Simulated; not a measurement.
# CH8BGeN: vertical energies of changing the electron count from a Python script

Wanted for CH8BGeN: vertical energies of changing the electron count. SMILES: B[N](C)[GeH3].

All numbers are computed with an electronic-structure code, driven from Python. Level of theory: r2SCAN0/def2-SVPD.

## Step 1: The system

Bond lengths: B1–N2 1.506 Å, N2–C3 1.491 Å, N2–Ge4 1.890 Å, B1–H5 1.137 Å, B1–H6 1.257 Å, C3–H7 1.118 Å, C3–H8 1.080 Å, C3–H9 1.073 Å, Ge4–H10 1.572 Å, Ge4–H11 1.463 Å, Ge4–H12 1.568 Å. Angles (14 of 18 angles, heavy atoms first): B1–N2–C3 111.9°, B1–N2–Ge4 106.2°, C3–N2–Ge4 110.7°, N2–B1–H5 124.2°, N2–B1–H6 118.8°, N2–C3–H7 106.6°, N2–C3–H8 106.2°, N2–C3–H9 111.7°, N2–Ge4–H10 106.4°, N2–Ge4–H11 111.5°, N2–Ge4–H12 107.1°, H5–B1–H6 116.8°, H7–C3–H8 108.7°, H7–C3–H9 109.4°.

Input file ch8bgen.xyz:

```xyz
12

B     0.72260    1.14840    0.85210
N     0.29490   -0.25910    0.53070
C    -1.16570   -0.46020    0.75300
Ge    0.73950   -0.54310   -1.28370
H     1.49000    1.41810    1.64620
H     0.14820    2.10370    0.27050
H    -1.34980   -0.28200    1.84160
H    -1.36340   -1.49890    0.53480
H    -1.75330    0.22660    0.17550
H     0.29460   -2.01100   -1.62570
H     2.16570   -0.32940   -1.52710
H    -0.14620    0.43180   -2.13410
```

## Step 2: The code

ch8bgen.py

```python
"""Removing and adding an electron on CH8BGeN at fixed geometry."""

import dft as az


def single_point(molecule, charge=0, unpaired=0):
    calc = (
        molecule.calculation()
        .basis(gaussian="def2-SVPD")
        .functional("R2SCAN0")
    )
    if charge:
        calc = calc.charge(charge)
    if unpaired:
        calc = calc.spin("collinear", total=unpaired)
    return calc.run(threads=1).report["free_energy_ev"]


def main() -> None:
    system = az.Crystal.molecule_from_extxyz("ch8bgen.xyz")

    # total-energy differences at one geometry
    parent = single_point(system, 0, 0)
    cation = single_point(system, 1, 1)
    print(f"E(N)   = {parent:.5f} eV")
    print(f"E(N-1) = {cation:.5f} eV  (1 unpaired)")
    print(f"vertical ionisation energy {cation - parent:.3f} eV")
    anion = single_point(system, -1, 1)
    print(f"E(N+1) = {anion:.5f} eV  (1 unpaired)")
    print(f"vertical electron affinity {parent - anion:.3f} eV" + ("" if anion < parent else " (unbound in this basis)"))
    print(f"fundamental gap IP - EA = {cation + anion - 2 * parent:.3f} eV")


if __name__ == "__main__":
    main()
```

## Step 3: What the engine is handed

The engine receives this input (first run):

```yaml
crystal:
  periodic: [false, false, false]
  atoms:
    - { symbol: B, position_ang: [0.7226, 1.1484, 0.8521] }
    - { symbol: "N", position_ang: [0.2949, -0.2591, 0.5307] }
    - { symbol: C, position_ang: [-1.1657, -0.4602, 0.753] }
    - { symbol: Ge, position_ang: [0.7395, -0.5431, -1.2837] }
    - { symbol: H, position_ang: [1.49, 1.4181, 1.6462] }
    - { symbol: H, position_ang: [0.1482, 2.1037, 0.2705] }
    - { symbol: H, position_ang: [-1.3498, -0.282, 1.8416] }
    - { symbol: H, position_ang: [-1.3634, -1.4989, 0.5348] }
    - { symbol: H, position_ang: [-1.7533, 0.2266, 0.1755] }
    - { symbol: H, position_ang: [0.2946, -2.011, -1.6257] }
    - { symbol: H, position_ang: [2.1657, -0.3294, -1.5271] }
    - { symbol: H, position_ang: [-0.1462, 0.4318, -2.1341] }
basis:
  gaussian:
    orbitals: def2-SVPD
hamiltonian:
  xc: r2scan0
```

## Step 4: Running it

The run is started by

```bash
python ch8bgen.py
```

What it wrote:

```text
E(N)   = -59838.47151 eV
E(N-1) = -59830.03870 eV  (1 unpaired)
vertical ionisation energy 8.433 eV
E(N+1) = -59838.45701 eV  (1 unpaired)
vertical electron affinity -0.014 eV (unbound in this basis)
fundamental gap IP - EA = 8.447 eV
```

Wall time 82 s (1 thread of Arm Neoverse V1, shared host); peak memory 0.64 GiB.

## Step 5: Inputs of later runs

The engine's inputs for the other runs:

Run 2, against run 1:

```diff
@@ -20,0 +21,4 @@
+magnetization:
+  spin_polarized: true
+  initial_magnetization: 1.0
+total_charge: 1.0
```

Run 3, against run 1:

```diff
@@ -20,0 +21,4 @@
+magnetization:
+  spin_polarized: true
+  initial_magnetization: 1.0
+total_charge: -1.0
```

Lines on the test bed's own set-up are left out of the output.

## Step 6: Run by run

One row for each of the 3 runs:

| run | system | unpaired or total moment | energy (eV) | <S²> | SCF cycles | CPU time (s) |
| --- | --- | --- | --- | --- | --- | --- |
| 1 | CH8BGeN | not set | -59838.4715 | 0.00 | 17 | 14 |
| 2 | CH8BGeN, charge +1 | 1 | -59830.0387 | 0.76 | 24 | 33 |
| 3 | CH8BGeN, charge -1 | 1 | -59838.4570 | 0.76 | 22 | 34 |

Totals carry meaning only in balanced differences at one level of theory.

## Step 7: What came out

```
                  quantity      value
vertical ionisation energy   8.433 eV
vertical electron affinity  -0.014 eV
             runs compared          3
```

**Reading.** The ionisation energy is a difference of two total energies at the neutral geometry. The added electron isn't bound in this basis, so the negative affinity reflects the basis as much as the molecule. At this unrelaxed geometry removing an electron costs 8.43 eV and an added one is unbound in this basis (by 0.01 eV). What to keep in mind:
- The geometry is a force-field or estimated start, not a minimum of this method, and the basis set is short of its limit. All parts are taken at fixed geometry, without zero-point energy. At an unrelaxed start these energies can be a whole eV from those at the minimum, and a small affinity can change sign.
- A negative electron affinity means that the anion is unbound here; its size hangs on the basis and tends to about zero as the basis grows, and so does its part in any gap built on it.
